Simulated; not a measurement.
# BaIn3O: what a guessed cell relaxes into, part 2 of 3

The task: take a trial cell of BaIn3O to zero force and stress.

DFT PBE, scalar-relativistic, plane waves, PAW. Earlier steps stand in the parts before.

**4. Coarse relaxation**

Contents of input.yaml:

```yaml
crystal:
  lattice:
    - [4.81205077, 0.0, 0.0]
    - [0.0, 4.81205077, 0.0]
    - [0.0, 0.0, 4.81205077]
  atoms:
    - { symbol: Ba, position: [0.0, 0.0, 0.0] }
    - { symbol: In, position: [0.0, 0.5, 0.5] }
    - { symbol: In, position: [0.5, 0.0, 0.5] }
    - { symbol: In, position: [0.5, 0.5, 0.0] }
    - { symbol: O, position: [0.5, 0.5, 0.5] }
basis:
  ecutwfc: 420
kpoints:
  mp_grid: { grid: [4, 4, 4] }
hamiltonian:
  xc: pbe
scf:
  occupations: { method: gaussian, width: 0.1 }
  lower_state_search: "off"
output:
  forces: true
  stress: true
  eigenvalues: true
relax:
  adjacent_minimum: "off"
  f_tol: 0.04
  max_steps: 70
  cell: { stress_tol: 0.4 }
```

Command:

```
$ dft run input.yaml --threads 1 --pin off --max-ram 2048MiB --backend cpu --events-out ev --progress --plain --runs-dir out
```

Output:

```text
Warning: RAYON_NUM_THREADS=1 ignored (pool sized by the plan → 1); use --threads N
Engine: dft, aarch64-unknown-linux-gnu
Pseudopotentials: kind: paw
Pseudopotential: Ba, paw, valence charge 10, recommended cutoff 420 eV (normal), Ba.paw
Pseudopotential: In, paw, valence charge 13, recommended cutoff 420 eV (normal), In.paw
Pseudopotential: O, paw, valence charge 6, recommended cutoff 420 eV (normal), O.paw
Functional definition: PBE
  parameter kappa = 0.804
  parameter beta = 0.06672455060314922
  exchange = pbe_x(kappa = kappa, mu = beta*pi^2/3)
  correlation = pbe_c(beta = beta)
Crystal: 5 atoms, lattice volume = 111.427 Å³
Basis set: ecut = 420 eV, 2109 PW (Γ), exchange–correlation on 72×72×72 points (8 copies of the dense FFT grid, shifted against one another)
Bands: 33, of which v1, the nominal top of the filled ones, is band 28 counted from 1 (27 counted from 0)
Symmetry: 48 space group operations
Space group: Pm-3m (ITA 221), of the structure as read, at distance tolerance 4.8e-5 Å
k-points: 10 of 64
Non-local potential: Ba, projectors of the file, l = 0: 3, l = 1: 2, l = 2: 2, l = 3: 2
Non-local potential: In, projectors of the file, l = 0: 2, l = 1: 2, l = 2: 2, l = 3: 2
Non-local potential: O, projectors of the file, l = 0: 2, l = 1: 2, l = 2: 1
PAW form: soft (Blöchl's): semilocal exchange-correlation on the pseudo side does not see the compensation charge
PAW one-centre angular grid: Ba, 194 points (default); XC on 64 Gauss nodes
PAW one-centre angular grid: In, 590 points (default); XC on 64 Gauss nodes
PAW one-centre angular grid: O, 110 points (default); XC on 64 Gauss nodes
Initial density: superposition of atomic densities (neutral atoms: chi_scale 0, normalization atom), corrected by the library's trained network
Initial wavefunctions: pseudopotential atomic-orbital guess
Functional: x = pbe(κ = 0.804, μ = 0.2195149727645171), c = pbe(β = 0.06672455060314922)
SCF iter   1: F=—  HF=-23309.234723 eV  |F-HF|=—  |Δ(HF+E_count)|=         —  Δρ=2.45e-2  dr2=1.21e0  ethr=1.77e-3  ⟨swp⟩=7.9  Hψ=1706  notcnv=0
preconditioner: auto → Kerker (q_TF=auto, 2.425 Å⁻¹)  [metal: Δε(μ)=0.055 eV  Ē_g=13.358 eV  σ=0.100 eV  W_gap=0.30  n_scr=26 (ndim 8)  ℏωp=25.6 eV  f_vac=0.000  D(μ)=5.66/eV (n_scr^D=56)]
SCF iter   2: F=—  HF=-23309.141035 eV  |F-HF|=—  |Δ(HF+E_count)|=   9.37e-2  Δρ=1.12e-2  dr2=3.33e-1  ethr=1.77e-3  ⟨swp⟩=1.6  Hψ=422  notcnv=0
SCF iter   3: F=—  HF=-23309.104846 eV  |F-HF|=—  |Δ(HF+E_count)|=   3.62e-2  Δρ=3.06e-3  dr2=9.84e-3  ethr=6.05e-4  ⟨swp⟩=2.0  Hψ=356  notcnv=0
SCF iter   4: F=—  HF=-23309.102791 eV  |F-HF|=—  |Δ(HF+E_count)|=   2.06e-3  Δρ=1.48e-3  dr2=4.15e-3  ethr=1.79e-5  ⟨swp⟩=2.0  Hψ=607  notcnv=0  defer=2
SCF iter   5: F=—  HF=-23309.102338 eV  |F-HF|=—  |Δ(HF+E_count)|=   4.52e-4  Δρ=1.55e-4  dr2=3.56e-5  ethr=7.54e-6  ⟨swp⟩=1.9  Hψ=348  notcnv=0  defer=2
SCF iter   6: F=—  HF=-23309.102319 eV  |F-HF|=—  |Δ(HF+E_count)|=   1.88e-5  Δρ=6.88e-5  dr2=7.61e-6  ethr=6.47e-8  ⟨swp⟩=2.1  Hψ=571  notcnv=0  defer=3
SCF iter   7: F=—  HF=-23309.102319 eV  |F-HF|=—  |Δ(HF+E_count)|=   8.04e-7  Δρ=1.33e-5  dr2=3.37e-7  ethr=1.38e-8  ⟨swp⟩=2.0  Hψ=366  notcnv=0  defer=3
SCF iter   8: F=-23309.102319 eV  HF=-23309.102319 eV  |F-HF|=2.15e-8  |Δ(HF+E_count)|=   6.47e-8  Δρ=3.49e-6  dr2=2.56e-8  ethr=1.82e-10  ⟨swp⟩=8.2  Hψ=1595  notcnv=0
SCF 1 converged in 8 iterations: F = -23309.102319 eV  dr2 = 2.56e-8
relax step   1: F+E_penalty+E_count = -23309.10231857 eV  Δ(F+E_penalty+E_count) = +0.000e0 eV  max|allowed force component| = 3.992e-29 eV/Å  Δτ_max = 0.0000 Å  P = +12.688 GPa  Ω = 111.427 Å³  (8 SCF iters, dr2 threshold 1.00e-7 eV, accepted)
Crystal: 5 atoms, lattice volume = 128.531 Å³
Basis set: ecut = 420 eV, 2517 PW (Γ), exchange–correlation on 72×72×72 points (8 copies of the dense FFT grid, shifted against one another)
Initial density: handed on by an earlier stage of this run
Initial wavefunctions: those handed on with the density
iter 1 solved again at ethr=1.27e-3 eV; its pass at ethr=3.10e-3 eV (dr2=6.99e-1 eV) is discarded
SCF iter   1: F=—  HF=-23310.043103 eV  |F-HF|=—  |Δ(HF+E_count)|=         —  Δρ=1.27e-2  dr2=7.00e-1  ethr=1.27e-3  ⟨swp⟩=1.0  Hψ=2148  notcnv=0
preconditioner: auto → Kerker (q_TF=auto, 2.368 Å⁻¹)  [metal: Δε(μ)=0.040 eV  Ē_g=13.347 eV  σ=0.100 eV  W_gap=0.22  n_scr=26 (ndim 8)  ℏωp=23.8 eV  f_vac=0.000  D(μ)=5.96/eV (n_scr^D=56)]
SCF iter   2: F=—  HF=-23309.937016 eV  |F-HF|=—  |Δ(HF+E_count)|=   1.06e-1  Δρ=8.68e-3  dr2=2.18e-1  ethr=1.27e-3  ⟨swp⟩=2.9  Hψ=444  notcnv=0
preconditioner: auto → Resta (q_TF=auto, 2.368 Å⁻¹)  ε∞=4.2  [insulator: Δε(μ)=0.413 eV  Ē_g=13.253 eV  σ=0.100 eV  W_gap=0.52  n_scr=26 (ndim 8)  ℏωp=23.8 eV  f_vac=0.000  D(μ)=6.33/eV (n_scr^D=56)  ε∞_Penn≈4.2]
SCF iter   3: F=—  HF=-23309.871144 eV  |F-HF|=—  |Δ(HF+E_count)|=   6.59e-2  Δρ=4.47e-3  dr2=5.23e-2  ethr=3.97e-4  ⟨swp⟩=3.1  Hψ=618  notcnv=0  defer=5
SCF iter   4: F=—  HF=-23309.851907 eV  |F-HF|=—  |Δ(HF+E_count)|=   1.92e-2  Δρ=7.96e-4  dr2=7.82e-4  ethr=9.52e-5  ⟨swp⟩=2.4  Hψ=641  notcnv=0  defer=5
SCF iter   5: F=—  HF=-23309.851887 eV  |F-HF|=—  |Δ(HF+E_count)|=   1.99e-5  Δρ=4.15e-4  dr2=3.30e-4  ethr=1.42e-6  ⟨swp⟩=2.0  Hψ=600  notcnv=0  defer=5
SCF iter   6: F=—  HF=-23309.851753 eV  |F-HF|=—  |Δ(HF+E_count)|=   1.34e-4  Δρ=1.03e-4  dr2=2.55e-5  ethr=5.99e-7  ⟨swp⟩=2.0  Hψ=410  notcnv=0  defer=5
SCF iter   7: F=—  HF=-23309.851751 eV  |F-HF|=—  |Δ(HF+E_count)|=   1.84e-6  Δρ=4.43e-5  dr2=3.80e-6  ethr=4.63e-8  ⟨swp⟩=2.0  Hψ=458  notcnv=0  defer=5
SCF iter   8: F=—  HF=-23309.851751 eV  |F-HF|=—  |Δ(HF+E_count)|=   1.27e-7  Δρ=2.87e-5  dr2=1.64e-6  ethr=6.90e-9  ⟨swp⟩=1.4  Hψ=367  notcnv=0  defer=5
SCF iter   9: F=-23309.851751 eV  HF=-23309.851751 eV  |F-HF|=1.41e-7  |Δ(HF+E_count)|=   1.01e-7  Δρ=8.26e-6  dr2=1.59e-7  ethr=9.09e-10  ⟨swp⟩=7.2  Hψ=1677  notcnv=0
SCF 2 converged in 9 iterations: F = -23309.851751 eV  dr2 = 1.59e-7
relax step   2: F+E_penalty+E_count = -23309.85175065 eV  Δ(F+E_penalty+E_count) = -7.494e-1 eV  max|allowed force component| = 8.940e-30 eV/Å  Δτ_max = 0.0000 Å  P = +2.724 GPa  Ω = 128.531 Å³  energy of the carried Pulay correction = -1.342e-2 eV  (9 SCF iters, dr2 threshold 5.00e-7 eV, accepted)
Crystal: 5 atoms, lattice volume = 134.152 Å³
Basis set: ecut = 420 eV, 2601 PW (Γ), exchange–correlation on 72×72×72 points (8 copies of the dense FFT grid, shifted against one another)
iter 1 solved again at ethr=1.54e-4 eV; its pass at ethr=3.10e-3 eV (dr2=8.45e-2 eV) is discarded
SCF iter   1: F=—  HF=-23309.923133 eV  |F-HF|=—  |Δ(HF+E_count)|=         —  Δρ=4.79e-3  dr2=8.52e-2  ethr=1.54e-4  ⟨swp⟩=1.2  Hψ=1883  notcnv=0
preconditioner: auto → Kerker (q_TF=auto, 2.352 Å⁻¹)  [metal: Δε(μ)=0.011 eV  Ē_g=13.064 eV  σ=0.100 eV  W_gap=0.06  n_scr=26 (ndim 8)  ℏωp=23.3 eV  f_vac=0.000  D(μ)=6.02/eV (n_scr^D=56)]
SCF iter   2: F=—  HF=-23309.912722 eV  |F-HF|=—  |Δ(HF+E_count)|=   1.04e-2  Δρ=2.06e-3  dr2=2.73e-2  ethr=1.54e-4  ⟨swp⟩=1.7  Hψ=339  notcnv=0
preconditioner: auto → Resta (q_TF=auto, 2.352 Å⁻¹)  ε∞=4.2  [insulator: Δε(μ)=0.422 eV  Ē_g=13.041 eV  σ=0.100 eV  W_gap=0.52  n_scr=26 (ndim 8)  ℏωp=23.3 eV  f_vac=0.000  D(μ)=6.40/eV (n_scr^D=56)  ε∞_Penn≈4.2]
SCF iter   3: F=—  HF=-23309.906041 eV  |F-HF|=—  |Δ(HF+E_count)|=   6.68e-3  Δρ=1.16e-3  dr2=2.01e-3  ethr=4.97e-5  ⟨swp⟩=2.0  Hψ=508  notcnv=0
SCF iter   4: F=—  HF=-23309.905693 eV  |F-HF|=—  |Δ(HF+E_count)|=   3.49e-4  Δρ=4.79e-4  dr2=6.09e-4  ethr=3.66e-6  ⟨swp⟩=2.0  Hψ=597  notcnv=0
SCF iter   5: F=—  HF=-23309.905616 eV  |F-HF|=—  |Δ(HF+E_count)|=   7.62e-5  Δρ=9.26e-5  dr2=3.27e-5  ethr=1.11e-6  ⟨swp⟩=1.8  Hψ=345  notcnv=0
SCF iter   6: F=—  HF=-23309.905496 eV  |F-HF|=—  |Δ(HF+E_count)|=   1.20e-4  Δρ=6.73e-5  dr2=8.08e-6  ethr=5.94e-8  ⟨swp⟩=2.2  Hψ=530  notcnv=0
SCF iter   7: F=-23309.905496 eV  HF=-23309.905496 eV  |F-HF|=7.76e-8  |Δ(HF+E_count)|=   5.31e-7  Δρ=9.89e-6  dr2=1.25e-7  ethr=9.09e-10  ⟨swp⟩=6.3  Hψ=1829  notcnv=0
SCF 3 converged in 7 iterations: F = -23309.905496 eV  dr2 = 1.25e-7
relax step   3: F+E_penalty+E_count = -23309.90549573 eV  Δ(F+E_penalty+E_count) = -5.375e-2 eV  max|allowed force component| = 1.722e-29 eV/Å  Δτ_max = 0.0000 Å  P = +0.637 GPa  Ω = 134.152 Å³  energy of the carried Pulay correction = -1.742e-2 eV  (7 SCF iters, dr2 threshold 5.00e-7 eV, accepted)
[... 11 lines left out ...]
relax step   4: F+E_penalty+E_count = -23309.90806827 eV  Δ(F+E_penalty+E_count) = -2.573e-3 eV  max|allowed force component| = 2.181e-28 eV/Å  Δτ_max = 0.0000 Å  P = +0.045 GPa  Ω = 135.966 Å³  energy of the carried Pulay correction = -1.868e-2 eV  (6 SCF iters, dr2 threshold 5.00e-7 eV, accepted)
[... 11 lines left out ...]
relax step   5: F+E_penalty+E_count = -23309.95285293 eV  Δ(F+E_penalty+E_count) = -4.478e-2 eV  max|allowed force component| = 2.619e-29 eV/Å  Δτ_max = 0.0000 Å  P = +0.462 GPa  Ω = 135.966 Å³  stress off target by 4.62e-1 GPa  SCF on the basis re-selected at this cell (its energy is not comparable with the rows above)  (6 SCF iters)
[... 13 lines left out ...]
relax step   6: F+E_penalty+E_count = -23309.95414193 eV  Δ(F+E_penalty+E_count) = -1.289e-3 eV  max|allowed force component| = 1.160e-29 eV/Å  Δτ_max = 0.0000 Å  P = +0.058 GPa  Ω = 137.409 Å³  energy of the carried Pulay correction = -1.035e-3 eV  (6 SCF iters, dr2 threshold 5.00e-7 eV, accepted)
iter 1 solved again at ethr=3.74e-7 eV; its pass at ethr=3.10e-3 eV (dr2=2.06e-4 eV) is discarded
SCF iter   1: F=—  HF=-23309.955067 eV  |F-HF|=—  |Δ(HF+E_count)|=         —  Δρ=5.51e-5  dr2=2.98e-7  ethr=3.74e-7  ⟨swp⟩=2.7  Hψ=2450  notcnv=0
preconditioner: auto → Resta (q_TF=auto, 2.342 Å⁻¹)  ε∞=4.2  [insulator: Δε(μ)=0.423 eV  Ē_g=12.943 eV  σ=0.100 eV  W_gap=0.55  n_scr=26 (ndim 8)  ℏωp=23.1 eV  f_vac=0.000  D(μ)=6.77/eV (n_scr^D=80)  ε∞_Penn≈4.2]
SCF iter   2: F=—  HF=-23309.954981 eV  |F-HF|=—  |Δ(HF+E_count)|=   8.63e-5  Δρ=2.74e-5  dr2=5.51e-8  ethr=5.42e-10  ⟨swp⟩=2.3  Hψ=611  notcnv=0
iter 3 did not close the SCF: its close was put off for the readings that it lacked (scf_convergence_deferred on its scf_iter line)
SCF iter   3: F=-23309.954988 eV  HF=-23309.954987 eV  |F-HF|=1.33e-7  |Δ(HF+E_count)|=   6.84e-6  Δρ=3.94e-6  dr2=1.62e-9  ethr=1.00e-10  ⟨swp⟩=2.0  Hψ=590  notcnv=0
iter 4 did not close the SCF: its close was put off for the readings that it lacked (scf_convergence_deferred on its scf_iter line)
SCF iter   4: F=-23309.954988 eV  HF=-23309.954988 eV  |F-HF|=9.82e-11  |Δ(HF+E_count)|=   1.34e-7  Δρ=2.68e-7  dr2=3.64e-11  ethr=2.94e-12  ⟨swp⟩=2.0  Hψ=596  notcnv=0
iter 5 did not close the SCF: its close was put off for the readings that it lacked (scf_convergence_deferred on its scf_iter line)
SCF iter   5: F=-23309.954988 eV  HF=-23309.954988 eV  |F-HF|=0.00e0  |Δ(HF+E_count)|=  9.82e-11  Δρ=7.36e-8  dr2=7.64e-12  ethr=1.00e-12  ⟨swp⟩=1.0  Hψ=330  notcnv=0
iter 6 did not close the SCF: its close was put off for the readings that it lacked (scf_convergence_deferred on its scf_iter line)
SCF iter   6: F=-23309.954988 eV  HF=-23309.954988 eV  |F-HF|=1.82e-11  |Δ(HF+E_count)|=  2.18e-11  Δρ=1.73e-8  dr2=4.22e-13  ethr=1.00e-12  ⟨swp⟩=1.0  Hψ=330  notcnv=0
SCF iter   7: F=-23309.954988 eV  HF=-23309.954988 eV  |F-HF|=7.28e-12  |Δ(HF+E_count)|=  3.64e-12  Δρ=3.05e-9  dr2=1.81e-14  ethr=1.00e-12  ⟨swp⟩=1.5  Hψ=705  notcnv=0
SCF 7 converged in 7 iterations: F = -23309.954988 eV  dr2 = 1.81e-14
relax step   7: F+E_penalty+E_count = -23309.95498761 eV  Δ(F+E_penalty+E_count) = -8.457e-4 eV  max|allowed force component| = 1.699e-29 eV/Å  Δτ_max = 0.0000 Å  P = +0.059 GPa  Ω = 137.409 Å³  stress off target by 5.88e-2 GPa  SCF on the basis re-selected at this cell (its energy is not comparable with the rows above)  (7 SCF iters)
basis re-selected at this cell: Δ(F+E_penalty+E_count) = -8.457e-4 eV, ΔP = +0.001 GPa vs the last step (what re-selecting the basis moved, of the pressure what is left beyond the Pulay correction that the steps carried, after the strain that the cell walked since its last selection, with what the two solves' SCF thresholds leave and, on support functions, any second-order correction that the steps lacked; it is no measure of the basis error at this ecutwfc). This SCF's stress stands 5.88e-2 GPa from its target on what of the cell is left free (relax.cell.stress_tol is 4.00e-1 GPa) and its largest allowed force component is 1.70e-29 eV/Å (relax.f_tol is 4.00e-2 eV/Å): within both
SCF converged after 7 iterations
Free energy (F): -23309.954988 eV
Harris-Foulkes:  -23309.954988 eV  (|F-HF|=7.28e-12)
Internal energy: -23309.921158 eV  (E = F + TS)
E sigma→0 (E₀):  -23309.938073 eV
Entropy (-TS):   -0.033830 eV (-6.766 meV/atom)
Fermi energy:    8.400052 eV
--- Per-component energies (eV) ---
  E_band       = -163.715700
  E_kinetic    = 1062.803977
  E_local      = -4361.322592  (includes V_loc(G=0)·N_el)
  E_nonlocal   = 1204.049106
  E_hartree    = 1712.213613
  E_xc         = -888.426066
  E_vxc        = -527.620830  (∫ρ·V_xc dr)
  E_paw        = -17838.781909  (= ΣΔE_a)
  E_vpaw       = -966.054978  (= ΣTr[D̂ρ^β])
  E_aug_tail   = 0.002386  (compensation charges beyond the density's cutoff)
  E_ewald      = -4200.459673
  E_smearing   = -0.033830  (= −TS)
  E_closure    = -0.000000  (closes the sum)
  Σ components = -23309.954988   (vs F -23309.954988, Δ=0.00e0)
--- Forces (eV/Å), atoms counted from 1 ---
  atom   1  Ba     0.00000000    -0.00000000    -0.00000000
  atom   2  In     0.00000000    -0.00000000    -0.00000000
  atom   3  In     0.00000000    -0.00000000     0.00000000
  atom   4  In     0.00000000    -0.00000000     0.00000000
  atom   5  O      0.00000000     0.00000000     0.00000000
  max |Σ_I F_I| component: 4.13e-29 eV/Å
--- Stress (GPa, compression-positive) ---
        0.058752      -0.000000      -0.000000
       -0.000000       0.058752      -0.000000
       -0.000000      -0.000000       0.058752
  P = ⅓ Tr σ = 0.0588 GPa (0.588 kbar)
--- Band table (eV; the first three rows and the last of 10) ---
  k-point 0: bands = ["-19.3832", "-8.4437", "-5.6859", "-5.6859", "-5.6859", "-5.6732", "-5.6732", "-5.6137", "-5.6137", "-5.6137", "-5.5294", "-5.4491", "-5.4491", "-5.4227", "-5.4227", "-5.4227", "-5.1921", "-4.6531", "-4.6531", "-4.6531", "2.3130", "5.1114", "5.1114", "5.1114", "5.5623", "5.5623", "10.0535", "10.0535", "10.0535", "11.4019", "11.4019", "11.4019", "11.4743"]
  k-point 1: bands = ["-19.3818", "-8.3962", "-5.6980", "-5.6980", "-5.6759", "-5.6753", "-5.6538", "-5.6241", "-5.6018", "-5.6018", "-5.5457", "-5.4832", "-5.4592", "-5.4592", "-5.4483", "-5.4226", "-5.2864", "-4.6383", "-4.6066", "-4.6066", "2.4514", "4.1013", "5.1683", "5.1683", "5.8037", "7.0624", "9.3017", "9.5810", "9.5810", "9.7089", "10.4099", "10.4099", "11.5460"]
  k-point 2: bands = ["-19.3803", "-8.3465", "-5.7180", "-5.7180", "-5.6804", "-5.6524", "-5.6469", "-5.6242", "-5.5722", "-5.5419", "-5.5419", "-5.5333", "-5.5333", "-5.5219", "-5.4476", "-5.4226", "-5.3699", "-4.6295", "-4.5625", "-4.5625", "2.5664", "3.7508", "5.2251", "5.2251", "6.1667", "7.6532", "8.2442", "9.1904", "9.1904", "10.1827", "10.1827", "10.4573", "11.6255"]
  k-point 9: bands = ["-19.3759", "-8.1294", "-5.7080", "-5.6510", "-5.6510", "-5.6510", "-5.6209", "-5.6209", "-5.6122", "-5.6122", "-5.6122", "-5.4917", "-5.4917", "-5.4917", "-5.4671", "-5.4671", "-5.4671", "-4.7240", "-4.7240", "-4.7240", "3.2642", "3.2642", "3.2642", "7.6766", "7.6766", "7.6766", "8.1418", "8.1418", "8.1418", "9.3601", "11.8488", "12.6118", "12.6118"]
--- Relaxed structure (5 steps of the walk, 5 accepted, 2 SCFs on fresh bases) ---
  F+E_penalty+E_count = -23309.95498761 eV   max|allowed force component| = 1.699e-29 eV/Å   (the final SCF, on the basis selected at the relaxed cell)
  cell:  # Å, volume = 137.4088 Å³
    - [5.160258813855715, 1.8095716769138405e-33, -3.274080905458301e-33]
    - [1.1675950287847617e-33, 5.160258813855715, 6.419766481290786e-35]
    - [-3.177784408238939e-33, 3.2098832406453934e-35, 5.160258813855715]
  atoms:
    - { symbol: Ba, position: [3.1622386099042615e-35, -3.83945170687101e-36, -1.083957862297133e-36] }
    - { symbol: In, position: [-1.3820462744282163e-35, 0.5, 0.5] }
    - { symbol: In, position: [0.5, 3.817303537332441e-37, 0.5] }
    - { symbol: In, position: [0.5, 0.5, 5.836696181179077e-37] }
    - { symbol: O, position: [0.5, 0.5, 0.5] }
```

It took 25 s on 1 thread of Arm Neoverse V1, shared host; peak memory 0.4 GiB.

Step by step:

| step | energy from step 1 (eV/cell) | largest force component (eV/Å) | pressure (GPa) | volume (Å³) |
| --- | --- | --- | --- | --- |
| 1 | 0.0000 | 0.0000 | 12.69 | 111.43 |
| 2 | -0.7494 | 0.0000 | 2.72 | 128.53 |
| 3 | -0.8032 | 0.0000 | 0.64 | 134.15 |
| 4 | -0.8057 | 0.0000 | 0.05 | 135.97 |
| 5 | -0.8505 | 0.0000 | 0.46 | 135.97 |
| 6 | -0.8518 | 0.0000 | 0.06 | 137.41 |
| 7 | -0.8527 | 0.0000 | 0.06 | 137.41 |

Step 1 is the start. Steps 5, 7 each repeat the geometry before them on a plane-wave basis chosen anew, so the energy can jump there without any move.

|  | before | after | change |
| --- | --- | --- | --- |
| a (Å) | 4.812 | 5.160 | +7.2 % |
| b (Å) | 4.812 | 5.160 | +7.2 % |
| c (Å) | 4.812 | 5.160 | +7.2 % |
| volume (Å³/atom) | 22.29 | 27.48 | +23.3 % |
| shortest distance (Å) | 2.406 | 2.580 | +7.2 % |
| space group (0.01 Å) | Pm-3m | Pm-3m | same |

The run keeps the 48 symmetry operations of the start, so it could not have lowered the symmetry.

(Continued in part 3 of 3.)
